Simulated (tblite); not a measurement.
# C2H9NO3Si3: the cost of one run

Programs: tblite 0.8.0 and PySCF 2.14.0, with density-fitted response routines of our own. Each step states its level of theory. These are calculated values for one molecule, in the gas phase or a continuum, unless marked as measured. Atoms are numbered from 0 throughout.

## (1) Starting geometry

18 atoms, charge 0, multiplicity 1; geometry from: force field or distance geometry start.

Bonds of the start (Å): C0–N1 1.43, N1–C2 1.29, C2–Si3 1.82, Si3–O4 1.72, O4–Si5 1.72, Si5–O6 1.73, O6–Si7 1.72, Si7–O8 1.74, O8–Si3 1.72, C0–H9 1.13, C0–H10 1.10, C0–H11 1.11, C2–H12 1.09, Si3–H13 1.48, Si5–H14 1.49, Si5–H15 1.45, Si7–H16 1.45, Si7–H17 1.49.

## (2) Optimising the geometry with GFN2-xTB

Job settings and geometry (Å):

```
{"job": {"kind": "relax", "xc": "GFN2-xTB", "basis": "xTB"}, "charge": 0, "multiplicity": 1}
C     -3.424000     0.581400     0.137700
N     -2.028800     0.458500    -0.128500
C     -1.442100    -0.673100    -0.318800
Si     0.342700    -0.734700    -0.649900
O      0.994100     0.778100    -1.155000
Si     1.654300     1.475900     0.267000
O      3.198800     0.747800     0.565500
Si     2.944400    -0.934500     0.342600
O      1.272000    -1.239300     0.702300
H     -4.010800     0.343100    -0.798600
H     -3.805400    -0.071400     0.942500
H     -3.684500     1.622400     0.424400
H     -2.012700    -1.605300    -0.301800
H      0.553400    -1.756000    -1.705600
H      0.803500     0.998900     1.387400
H      1.703500     2.929200     0.251300
H      3.836300    -1.741600     1.145000
H      3.096700    -1.173100    -1.119200
```

Started as:

```bash
OMP_NUM_THREADS=1 python probes_run.py task.json out
```

This one command runs all jobs of the session in turn.

**Question.** How long does this first job take on 1 thread of Arm Neoverse N1, shared host, and how much memory does it need?

About 3.9 s, with a peak of 0.18 GiB.
